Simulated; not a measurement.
# BAs: a single-point run

Aim: a sound single-point run of BAs. The structure is shown as the input types it. The cell is built on a prototype (rocksalt) and needn't be the phase found in nature.

Method: density functional or hybrid calculation with the settings of its input, plane waves (as first typed).

### Step 1. The structure to begin with

It takes space group Fm-3m (No. 225, cubic). The conventional cell has a = 4.611 Å, b = 4.611 Å, c = 4.611 Å, α = 90.00°, β = 90.00°, γ = 90.00°. Around B (site symmetry m-3m) lie 6 As at 2.31 Å. As (site symmetry m-3m) is surrounded by 6 B at 2.31 Å.

The cell carries a charge of +0.1 e.

As a file:

```
CELL_PARAMETERS angstrom
0.00000 2.30529 2.30529
2.30529 0.00000 2.30529
2.30529 2.30529 0.00000
ATOMIC_POSITIONS crystal
B 0.00000 0.00000 0.00000
As 0.50000 0.50000 0.50000
```

### Step 2. The run

File input.yaml:

```yaml
crystal:
  lattice:
    - [0.0, 2.3052873177, 2.3052873177]
    - [2.3052873177, 0.0, 2.3052873177]
    - [2.3052873177, 2.3052873177, 0.0]
  atoms:
    - { symbol: B, position: [0.0, 0.0, 0.0] }
    - { symbol: As, position: [0.5, 0.5, 0.5] }
kpoints:
  mp_grid: { grid: [6, 6, 6] }
hamiltonian:
  xc: pbe
scf:
  occupations: { method: fermi_dirac, width: 0.02 }
  n_extra_bands: 4
  max_iter: 81
output:
  forces: true
  stress: true
  eigenvalues: true
total_charge: 0.1
```

Launch:

```console
> dft run input.yaml --threads 4 --pin off --max-ram 3686MiB --backend cpu --events-out ev --progress --plain --runs-dir out
```

What happens when this is run?

The program finished normally. Convergence says nothing about whether the input makes sense.

In the input, total_charge is 0.1. The typed charge changes the electron count, so this is no longer the system that was meant.

Run again and compare: delete total_charge (the default then holds).

Time and hardware: the run behind this (2 atoms in its input) took 0.41 s of wall time on 4 threads (processor not recorded). The program was a development build.
